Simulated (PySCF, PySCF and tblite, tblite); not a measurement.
# C₉H₁₄O: conformers and averaged spectra, part 3 of 4

PySCF and tblite. Atoms count from 0. Earlier steps stand in the parts before.

## Step 11: Shieldings, conformer 1: HCTH407/pcSseg-1 in cyclohexane

The job: settings as JSON, then the geometry in Å.

```
{"job": {"xc": "HCTH407", "basis": "pcSseg-1", "solvent": "cyclohexane", "kind": "nmr", "pop": false}, "charge": 0, "multiplicity": 1}
C      2.081693     1.510786     0.353463
C      1.369561     0.517944    -0.569084
C      2.062197    -0.846872    -0.536911
C     -0.134453     0.421103    -0.238823
C     -0.455857    -0.227150     1.114535
C     -1.960437    -0.164702     1.385471
C     -2.736748    -0.708720     0.227101
C     -2.236582    -0.778319    -1.007056
C     -0.888446    -0.291301    -1.356602
O     -0.435929    -0.408970    -2.471073
H      1.588278     2.483016     0.321840
H      2.088711     1.157863     1.385820
H      3.115123     1.638202     0.029875
H      1.434988     0.902087    -1.596167
H      3.087172    -0.745298    -0.894947
H      2.092903    -1.253978     0.474755
H      1.539945    -1.550203    -1.184905
H     -0.539878     1.444482    -0.231262
H     -0.137422    -1.274084     1.111499
H      0.080417     0.285950     1.916978
H     -2.204480    -0.725535     2.292549
H     -2.266687     0.875027     1.557200
H     -3.745796    -1.049886     0.439465
H     -2.810008    -1.191678    -1.829736
```

Output:

```text
coarse grid: 19544 points
cycle   1  E = -426.2207642678  dE =  9.789e-01  |g| = 1.005e+00  |ddm| = 4.479e+00
cycle   2  E = -425.3591234814  dE =  8.616e-01  |g| = 2.165e+00  |ddm| = 4.132e+00
cycle   3  E = -426.3874826219  dE = -1.028e+00  |g| = 5.060e-01  |ddm| = 3.598e+00
cycle   4  E = -426.4480999765  dE = -6.062e-02  |g| = 1.035e-01  |ddm| = 5.654e-01
cycle   5  E = -426.4495480154  dE = -1.448e-03  |g| = 6.651e-02  |ddm| = 1.433e-01
cycle   6  E = -426.4505507906  dE = -1.003e-03  |g| = 2.550e-02  |ddm| = 8.032e-02
cycle   7  E = -426.4507266671  dE = -1.759e-04  |g| = 5.922e-03  |ddm| = 2.633e-02
cycle   8  E = -426.4507348465  dE = -8.179e-06  |g| = 1.342e-03  |ddm| = 7.268e-03
final grid: 187288 points
cycle   9  E = -426.5235777899  dE = -2.039e-04  |g| = 9.744e-03  |ddm| = 8.534e-02
cycle  10  E = -426.5234934229  dE =  8.437e-05  |g| = 2.169e-02  |ddm| = 2.912e-02
cycle  11  E = -426.5235971416  dE = -1.037e-04  |g| = 5.005e-03  |ddm| = 2.254e-02
cycle  12  E = -426.5236026399  dE = -5.498e-06  |g| = 3.539e-04  |ddm| = 4.704e-03
cycle  13  E = -426.5236026625  dE = -2.264e-08  |g| = 1.822e-04  |ddm| = 6.325e-04
cycle  14  E = -426.5236026701  dE = -7.576e-09  |g| = 5.891e-05  |ddm| = 2.615e-04
cycle  15  E = -426.5236026709  dE = -8.083e-10  |g| = 1.671e-05  |ddm| = 6.947e-05
converged SCF energy = -426.5236026709

GIAO shielding tensors (ppm)
atom      isotropic    diamagn.    paramagn.     s11        s22        s33       span
  0 C      160.774     247.099     -86.325    141.033    155.413    185.876     44.843
  1 C      150.903     245.718     -94.816    143.987    151.831    156.890     12.903
  2 C      164.763     248.366     -83.604    153.119    156.232    184.937     31.818
  3 C      125.727     253.937    -128.211    105.803    128.484    142.893     37.090
  4 C      155.228     249.384     -94.155    143.013    156.353    166.319     23.306
  5 C      149.577     250.696    -101.119    136.998    152.503    159.231     22.233
  6 C       28.767     256.010    -227.244    -91.168     25.949    151.518    242.686
  7 C       51.531     252.946    -201.415    -39.546     61.715    132.424    171.969
  8 C      -13.660     249.655    -263.315    -89.637    -51.331     99.989    189.627
  9 O     -271.150     403.220    -674.370   -846.724   -324.031    357.306   1204.030
 10 H       30.697      30.946      -0.249     26.584     28.187     37.319     10.734
 11 H       30.591      31.665      -1.074     26.690     30.304     34.779      8.088
 12 H       30.430      28.960       1.470     26.179     28.196     36.914     10.735
 13 H       28.723      33.531      -4.807     24.647     27.389     34.134      9.487
 14 H       30.766      29.714       1.052     26.768     28.065     37.465     10.697
 15 H       31.041      32.163      -1.122     26.846     30.814     35.463      8.616
 16 H       30.518      32.253      -1.735     25.855     29.903     35.797      9.942
 17 H       29.413      35.511      -6.098     25.676     30.175     32.388      6.712
 18 H       29.805      34.003      -4.198     24.474     31.395     33.544      9.070
 19 H       29.576      33.654      -4.077     23.495     31.022     34.212     10.718
 20 H       29.045      29.377      -0.332     24.684     27.380     35.071     10.387
 21 H       28.994      30.582      -1.588     25.367     27.506     34.110      8.743
 22 H       24.215      28.136      -3.921     21.838     23.290     27.518      5.680
 23 H       25.491      29.728      -4.237     24.105     24.571     27.796      3.691
```

It took 38 s on 1 thread of AMD EPYC 7B13, shared host; peak memory 1.1 GiB.

Key values: HOMO -5.63 eV, LUMO -2.45 eV; dipole 3.86 D.

## Step 12: Single-point energy, conformer 1: OPBE/pcseg-1 in cyclohexane

The job, as its differences from that of step 11:

```diff
@@ -1,2 +1,2 @@
-{"job": {"xc": "HCTH407", "basis": "pcSseg-1", "solvent": "cyclohexane", "kind": "nmr", "pop": false}, "charge": 0, "multiplicity": 1}
+{"job": {"xc": "OPBE", "basis": "pcseg-1", "solvent": "cyclohexane", "kind": "sp"}, "charge": 0, "multiplicity": 1}
 C      2.081693     1.510786     0.353463
```

Output:

```text
coarse grid: 19544 points
cycle   1  E = -426.1052678454  dE =  9.717e-01  |g| = 8.510e-01  |ddm| = 4.962e+00
cycle   2  E = -425.4691571344  dE =  6.361e-01  |g| = 1.876e+00  |ddm| = 3.465e+00
cycle   3  E = -426.2329501721  dE = -7.638e-01  |g| = 4.184e-01  |ddm| = 2.849e+00
cycle   4  E = -426.2754944065  dE = -4.254e-02  |g| = 7.282e-02  |ddm| = 5.271e-01
cycle   5  E = -426.2761233774  dE = -6.290e-04  |g| = 5.057e-02  |ddm| = 1.244e-01
cycle   6  E = -426.2767279026  dE = -6.045e-04  |g| = 1.862e-02  |ddm| = 7.197e-02
cycle   7  E = -426.2768213685  dE = -9.347e-05  |g| = 4.626e-03  |ddm| = 2.242e-02
cycle   8  E = -426.2768264735  dE = -5.105e-06  |g| = 9.459e-04  |ddm| = 6.167e-03
final grid: 187288 points
cycle   9  E = -426.3235493439  dE = -6.288e-05  |g| = 2.681e-02  |ddm| = 9.704e-02
cycle  10  E = -426.3225110583  dE =  1.038e-03  |g| = 7.481e-02  |ddm| = 1.023e-01
cycle  11  E = -426.3236957995  dE = -1.185e-03  |g| = 5.792e-03  |ddm| = 7.966e-02
cycle  12  E = -426.3237042548  dE = -8.455e-06  |g| = 7.651e-04  |ddm| = 6.343e-03
cycle  13  E = -426.3237043275  dE = -7.277e-08  |g| = 5.171e-04  |ddm| = 1.331e-03
cycle  14  E = -426.3237044004  dE = -7.285e-08  |g| = 1.101e-04  |ddm| = 6.427e-04
cycle  15  E = -426.3237044034  dE = -3.028e-09  |g| = 4.111e-05  |ddm| = 1.759e-04
cycle  16  E = -426.3237044038  dE = -4.020e-10  |g| = 9.104e-06  |ddm| = 5.468e-05
converged SCF energy = -426.3237044038
```

Run time: 18 s. Hardware: 1 thread of AMD EPYC 7B13, shared host; peak memory 1 GiB.

Key values: HOMO -5.49 eV, LUMO -2.32 eV; dipole 3.93 D.

## Step 13: Shieldings, conformer 2: HCTH407/pcSseg-1 in cyclohexane

The job: settings as JSON, then the geometry in Å.

```
{"job": {"xc": "HCTH407", "basis": "pcSseg-1", "solvent": "cyclohexane", "kind": "nmr", "pop": false}, "charge": 0, "multiplicity": 1}
C      2.241401     0.891116    -0.349418
C      1.083020    -0.111883    -0.347711
C      1.639840    -1.535661    -0.236045
C      0.106257     0.213686     0.811444
C     -1.022544    -0.808586     0.998045
C     -1.943108    -0.876140    -0.222383
C     -2.341687     0.491523    -0.680664
C     -1.699058     1.600207    -0.310441
C     -0.501205     1.585681     0.549002
O     -0.004432     2.599956     0.979664
H      2.796368     0.833109     0.587803
H      2.922792     0.669879    -1.171521
H      1.873992     1.909010    -0.469459
H      0.543637    -0.022480    -1.301065
H      2.405223    -1.688555    -0.997750
H      2.090880    -1.697585     0.743790
H      0.858638    -2.279627    -0.390682
H      0.686909     0.275101     1.739873
H     -0.614135    -1.798738     1.214032
H     -1.613916    -0.503035     1.867874
H     -1.447492    -1.394367    -1.052008
H     -2.839373    -1.456009     0.019450
H     -3.203204     0.542148    -1.340482
H     -2.030538     2.581013    -0.633794
```

Output:

```text
coarse grid: 19544 points
cycle   1  E = -426.2194780278  dE =  9.756e-01  |g| = 1.001e+00  |ddm| = 4.463e+00
cycle   2  E = -425.3314637310  dE =  8.880e-01  |g| = 2.179e+00  |ddm| = 3.989e+00
cycle   3  E = -426.3761757469  dE = -1.045e+00  |g| = 5.302e-01  |ddm| = 3.497e+00
cycle   4  E = -426.4436638587  dE = -6.749e-02  |g| = 1.111e-01  |ddm| = 6.085e-01
cycle   5  E = -426.4452303338  dE = -1.566e-03  |g| = 7.420e-02  |ddm| = 1.554e-01
cycle   6  E = -426.4464838520  dE = -1.254e-03  |g| = 2.663e-02  |ddm| = 8.491e-02
cycle   7  E = -426.4466741096  dE = -1.903e-04  |g| = 7.132e-03  |ddm| = 2.814e-02
cycle   8  E = -426.4466860438  dE = -1.193e-05  |g| = 1.487e-03  |ddm| = 7.787e-03
cycle   9  E = -426.4466865650  dE = -5.212e-07  |g| = 3.834e-04  |ddm| = 1.885e-03
final grid: 187288 points
cycle  10  E = -426.5209646616  dE = -2.296e-04  |g| = 1.088e-02  |ddm| = 8.561e-02
cycle  11  E = -426.5208662496  dE =  9.841e-05  |g| = 2.362e-02  |ddm| = 3.236e-02
cycle  12  E = -426.5209887725  dE = -1.225e-04  |g| = 5.575e-03  |ddm| = 2.449e-02
cycle  13  E = -426.5209954184  dE = -6.646e-06  |g| = 6.004e-04  |ddm| = 5.360e-03
cycle  14  E = -426.5209954810  dE = -6.253e-08  |g| = 3.191e-04  |ddm| = 1.031e-03
cycle  15  E = -426.5209955031  dE = -2.218e-08  |g| = 1.313e-04  |ddm| = 3.922e-04
cycle  16  E = -426.5209955070  dE = -3.813e-09  |g| = 5.697e-05  |ddm| = 1.513e-04
cycle  17  E = -426.5209955078  dE = -8.225e-10  |g| = 9.539e-06  |ddm| = 5.559e-05
converged SCF energy = -426.5209955078

GIAO shielding tensors (ppm)
atom      isotropic    diamagn.    paramagn.     s11        s22        s33       span
  0 C      159.186     247.198     -88.013    145.579    150.106    181.872     36.293
  1 C      149.293     246.671     -97.378    142.849    148.920    156.109     13.260
  2 C      158.936     247.751     -88.815    145.433    149.176    182.198     36.765
  3 C      124.163     252.629    -128.466    105.885    128.518    138.084     32.199
  4 C      151.867     248.060     -96.193    137.817    152.232    165.552     27.735
  5 C      154.287     250.667     -96.381    139.249    159.148    164.462     25.213
  6 C       29.925     255.498    -225.573    -89.217     28.239    150.754    239.971
  7 C       53.537     254.473    -200.937    -37.533     64.746    133.397    170.930
  8 C      -14.950     250.867    -265.817    -90.823    -56.415    102.389    193.212
  9 O     -295.818     401.885    -697.703   -874.686   -325.023    312.255   1186.941
 10 H       30.967      31.077      -0.110     28.039     28.470     36.391      8.352
 11 H       30.697      30.005       0.692     26.402     28.382     37.309     10.907
 12 H       30.209      31.673      -1.464     24.888     30.149     35.590     10.701
 13 H       29.705      34.519      -4.814     26.313     29.289     33.513      7.200
 14 H       30.380      30.149       0.231     26.393     28.154     36.593     10.200
 15 H       30.871      31.328      -0.457     28.019     28.316     36.278      8.259
 16 H       30.061      32.161      -2.101     24.888     29.917     35.377     10.489
 17 H       29.926      35.225      -5.299     26.533     30.113     33.133      6.599
 18 H       29.261      32.505      -3.244     25.062     28.925     33.796      8.734
 19 H       29.385      31.301      -1.916     24.843     28.221     35.091     10.248
 20 H       28.912      32.317      -3.405     24.879     29.144     32.713      7.835
 21 H       29.304      28.602       0.702     24.922     27.299     35.691     10.769
 22 H       24.323      29.106      -4.783     22.547     22.826     27.597      5.051
 23 H       25.656      30.528      -4.872     23.832     25.318     27.816      3.984
```

Run time: 39 s. Hardware: 1 thread of AMD EPYC 7B13, shared host; peak memory 0.99 GiB.

Key values: HOMO -5.53 eV, LUMO -2.45 eV; dipole 4.08 D.

## Step 14: Single-point energy, conformer 2: OPBE/pcseg-1 in cyclohexane

The job, as its differences from that of step 13:

```diff
@@ -1,2 +1,2 @@
-{"job": {"xc": "HCTH407", "basis": "pcSseg-1", "solvent": "cyclohexane", "kind": "nmr", "pop": false}, "charge": 0, "multiplicity": 1}
+{"job": {"xc": "OPBE", "basis": "pcseg-1", "solvent": "cyclohexane", "kind": "sp"}, "charge": 0, "multiplicity": 1}
 C      2.241401     0.891116    -0.349418
```

Output:

```text
coarse grid: 19544 points
cycle   1  E = -426.1033885840  dE =  9.692e-01  |g| = 8.484e-01  |ddm| = 4.944e+00
cycle   2  E = -425.4780911412  dE =  6.253e-01  |g| = 1.862e+00  |ddm| = 3.407e+00
cycle   3  E = -426.2276977490  dE = -7.496e-01  |g| = 4.248e-01  |ddm| = 2.804e+00
cycle   4  E = -426.2716720862  dE = -4.397e-02  |g| = 7.489e-02  |ddm| = 5.431e-01
cycle   5  E = -426.2723636096  dE = -6.915e-04  |g| = 5.143e-02  |ddm| = 1.275e-01
cycle   6  E = -426.2729794251  dE = -6.158e-04  |g| = 1.874e-02  |ddm| = 7.165e-02
cycle   7  E = -426.2730732579  dE = -9.383e-05  |g| = 5.253e-03  |ddm| = 2.280e-02
cycle   8  E = -426.2730798655  dE = -6.608e-06  |g| = 9.540e-04  |ddm| = 6.240e-03
final grid: 187288 points
cycle   9  E = -426.3209280082  dE = -7.614e-05  |g| = 2.909e-02  |ddm| = 1.014e-01
cycle  10  E = -426.3196904457  dE =  1.238e-03  |g| = 8.147e-02  |ddm| = 1.100e-01
cycle  11  E = -426.3211007307  dE = -1.410e-03  |g| = 6.105e-03  |ddm| = 8.643e-02
cycle  12  E = -426.3211099726  dE = -9.242e-06  |g| = 9.526e-04  |ddm| = 6.692e-03
cycle  13  E = -426.3211101104  dE = -1.378e-07  |g| = 5.907e-04  |ddm| = 1.700e-03
cycle  14  E = -426.3211102012  dE = -9.082e-08  |g| = 1.620e-04  |ddm| = 7.527e-04
cycle  15  E = -426.3211102078  dE = -6.623e-09  |g| = 5.976e-05  |ddm| = 2.470e-04
cycle  16  E = -426.3211102087  dE = -8.426e-10  |g| = 1.269e-05  |ddm| = 7.123e-05
converged SCF energy = -426.3211102087
```

Wall time 18 s (1 thread of AMD EPYC 7B13, shared host); peak memory 1 GiB.

This run: HOMO -5.38 eV, LUMO -2.32 eV; dipole 4.15 D.

## Step 15: Shieldings, conformer 3: HCTH407/pcSseg-1 in cyclohexane

The job: settings as JSON, then the geometry in Å.

```
{"job": {"xc": "HCTH407", "basis": "pcSseg-1", "solvent": "cyclohexane", "kind": "nmr", "pop": false}, "charge": 0, "multiplicity": 1}
C     -1.941670    -0.973672     0.769355
C     -1.468287    -0.196339    -0.462683
C     -2.355910     1.030161    -0.697172
C      0.023310     0.201595    -0.378004
C      0.947471    -1.007645    -0.585106
C      2.410460    -0.565830    -0.646385
C      2.755524     0.292484     0.529700
C      1.835387     0.956369     1.229779
C      0.396798     0.947003     0.896892
O     -0.405682     1.543757     1.576512
H     -2.969616    -1.304803     0.618235
H     -1.320312    -1.854316     0.936073
H     -1.908638    -0.348217     1.660426
H     -1.568749    -0.854390    -1.338924
H     -3.388192     0.712765    -0.849976
H     -2.322688     1.702384     0.158582
H     -2.026582     1.574574    -1.583368
H      0.222898     0.917397    -1.190273
H      0.821623    -1.716310     0.239399
H      0.678610    -1.521380    -1.512503
H      3.068406    -1.439340    -0.676297
H      2.591253     0.005802    -1.565609
H      3.807795     0.354723     0.791336
H      2.105056     1.562992     2.087567
```

Output:

```text
coarse grid: 19544 points
cycle   1  E = -426.2153211924  dE =  9.792e-01  |g| = 1.007e+00  |ddm| = 4.466e+00
cycle   2  E = -425.3321777584  dE =  8.831e-01  |g| = 2.184e+00  |ddm| = 4.200e+00
cycle   3  E = -426.3815720921  dE = -1.049e+00  |g| = 5.114e-01  |ddm| = 3.705e+00
cycle   4  E = -426.4439443108  dE = -6.237e-02  |g| = 1.037e-01  |ddm| = 5.701e-01
cycle   5  E = -426.4453939765  dE = -1.450e-03  |g| = 6.718e-02  |ddm| = 1.378e-01
cycle   6  E = -426.4464009853  dE = -1.007e-03  |g| = 2.592e-02  |ddm| = 7.661e-02
cycle   7  E = -426.4465861125  dE = -1.851e-04  |g| = 5.033e-03  |ddm| = 2.717e-02
cycle   8  E = -426.4465915775  dE = -5.465e-06  |g| = 1.553e-03  |ddm| = 6.176e-03
final grid: 187288 points
cycle   9  E = -426.5211744580  dE = -2.200e-04  |g| = 1.038e-02  |ddm| = 8.694e-02
cycle  10  E = -426.5210740874  dE =  1.004e-04  |g| = 2.354e-02  |ddm| = 3.161e-02
cycle  11  E = -426.5211963946  dE = -1.223e-04  |g| = 5.281e-03  |ddm| = 2.408e-02
cycle  12  E = -426.5212025037  dE = -6.109e-06  |g| = 3.673e-04  |ddm| = 4.867e-03
cycle  13  E = -426.5212025281  dE = -2.439e-08  |g| = 1.767e-04  |ddm| = 6.416e-04
cycle  14  E = -426.5212025346  dE = -6.537e-09  |g| = 7.687e-05  |ddm| = 2.653e-04
cycle  15  E = -426.5212025361  dE = -1.461e-09  |g| = 1.374e-05  |ddm| = 8.554e-05
cycle  16  E = -426.5212025361  dE = -3.070e-11  |g| = 8.561e-06  |ddm| = 1.772e-05
converged SCF energy = -426.5212025361

GIAO shielding tensors (ppm)
atom      isotropic    diamagn.    paramagn.     s11        s22        s33       span
  0 C      166.565     248.267     -81.702    154.175    160.272    185.249     31.074
  1 C      141.064     244.964    -103.900    125.584    144.424    153.183     27.598
  2 C      157.258     246.631     -89.373    135.844    152.846    183.084     47.240
  3 C      127.340     254.159    -126.819    109.210    132.579    140.231     31.021
  4 C      146.799     248.585    -101.786    122.617    156.519    161.260     38.643
  5 C      149.211     250.826    -101.615    137.394    151.571    158.667     21.273
  6 C       29.563     255.523    -225.960    -90.356     26.889    152.156    242.512
  7 C       50.433     253.187    -202.754    -40.189     61.607    129.881    170.069
  8 C      -13.947     249.749    -263.696    -87.663    -49.716     95.538    183.200
  9 O     -281.293     403.520    -684.813   -860.771   -324.044    340.936   1201.707
 10 H       30.812      29.744       1.068     26.819     28.321     37.295     10.477
 11 H       30.572      32.214      -1.642     25.237     30.600     35.878     10.641
 12 H       30.050      31.939      -1.889     25.657     29.854     34.641      8.984
 13 H       30.032      33.527      -3.495     26.534     29.337     34.224      7.690
 14 H       30.525      29.052       1.474     26.570     27.984     37.022     10.452
 15 H       29.251      31.352      -2.101     24.393     29.216     34.144      9.751
 16 H       30.544      30.842      -0.298     26.506     28.768     36.357      9.851
 17 H       29.371      35.602      -6.231     25.019     31.427     31.668      6.650
 18 H       29.420      33.495      -4.075     24.472     31.077     32.710      8.238
 19 H       29.806      32.792      -2.987     24.753     30.294     34.370      9.616
 20 H       29.080      28.840       0.240     24.871     27.263     35.106     10.235
 21 H       28.909      30.327      -1.419     25.508     27.232     33.986      8.478
 22 H       24.273      28.280      -4.008     21.928     23.402     27.489      5.561
 23 H       25.586      30.315      -4.729     24.289     24.555     27.914      3.625
```

It took 38 s on 1 thread of AMD EPYC 7B13, shared host; peak memory 1.1 GiB.

Key values: HOMO -5.57 eV, LUMO -2.47 eV; dipole 3.95 D.

## Step 16: Single-point energy, conformer 3: OPBE/pcseg-1 in cyclohexane

The job, as its differences from that of step 15:

```diff
@@ -1,2 +1,2 @@
-{"job": {"xc": "HCTH407", "basis": "pcSseg-1", "solvent": "cyclohexane", "kind": "nmr", "pop": false}, "charge": 0, "multiplicity": 1}
+{"job": {"xc": "OPBE", "basis": "pcseg-1", "solvent": "cyclohexane", "kind": "sp"}, "charge": 0, "multiplicity": 1}
 C     -1.941670    -0.973672     0.769355
```

Output:

```text
coarse grid: 19544 points
cycle   1  E = -426.1012173563  dE =  9.705e-01  |g| = 8.506e-01  |ddm| = 4.951e+00
cycle   2  E = -425.4559931687  dE =  6.452e-01  |g| = 1.883e+00  |ddm| = 3.453e+00
cycle   3  E = -426.2281419066  dE = -7.721e-01  |g| = 4.235e-01  |ddm| = 2.866e+00
cycle   4  E = -426.2719995271  dE = -4.386e-02  |g| = 7.039e-02  |ddm| = 5.288e-01
cycle   5  E = -426.2725641997  dE = -5.647e-04  |g| = 5.019e-02  |ddm| = 1.150e-01
cycle   6  E = -426.2731519478  dE = -5.877e-04  |g| = 1.847e-02  |ddm| = 6.756e-02
cycle   7  E = -426.2732457788  dE = -9.383e-05  |g| = 3.846e-03  |ddm| = 2.242e-02
cycle   8  E = -426.2732491291  dE = -3.350e-06  |g| = 1.030e-03  |ddm| = 5.139e-03
final grid: 187288 points
cycle   9  E = -426.3210946968  dE = -7.067e-05  |g| = 2.735e-02  |ddm| = 1.015e-01
cycle  10  E = -426.3200016363  dE =  1.093e-03  |g| = 7.667e-02  |ddm| = 1.038e-01
cycle  11  E = -426.3212477563  dE = -1.246e-03  |g| = 6.007e-03  |ddm| = 8.042e-02
cycle  12  E = -426.3212568818  dE = -9.125e-06  |g| = 7.695e-04  |ddm| = 6.715e-03
cycle  13  E = -426.3212569432  dE = -6.141e-08  |g| = 5.627e-04  |ddm| = 1.422e-03
cycle  14  E = -426.3212570307  dE = -8.754e-08  |g| = 1.084e-04  |ddm| = 6.887e-04
cycle  15  E = -426.3212570334  dE = -2.633e-09  |g| = 4.944e-05  |ddm| = 1.643e-04
cycle  16  E = -426.3212570340  dE = -5.946e-10  |g| = 8.485e-06  |ddm| = 5.980e-05
converged SCF energy = -426.3212570340
```

Wall time 17 s (1 thread of AMD EPYC 7B13, shared host); peak memory 1 GiB.

Key values: HOMO -5.42 eV, LUMO -2.34 eV; dipole 3.97 D.

[end of part 3 of 4]
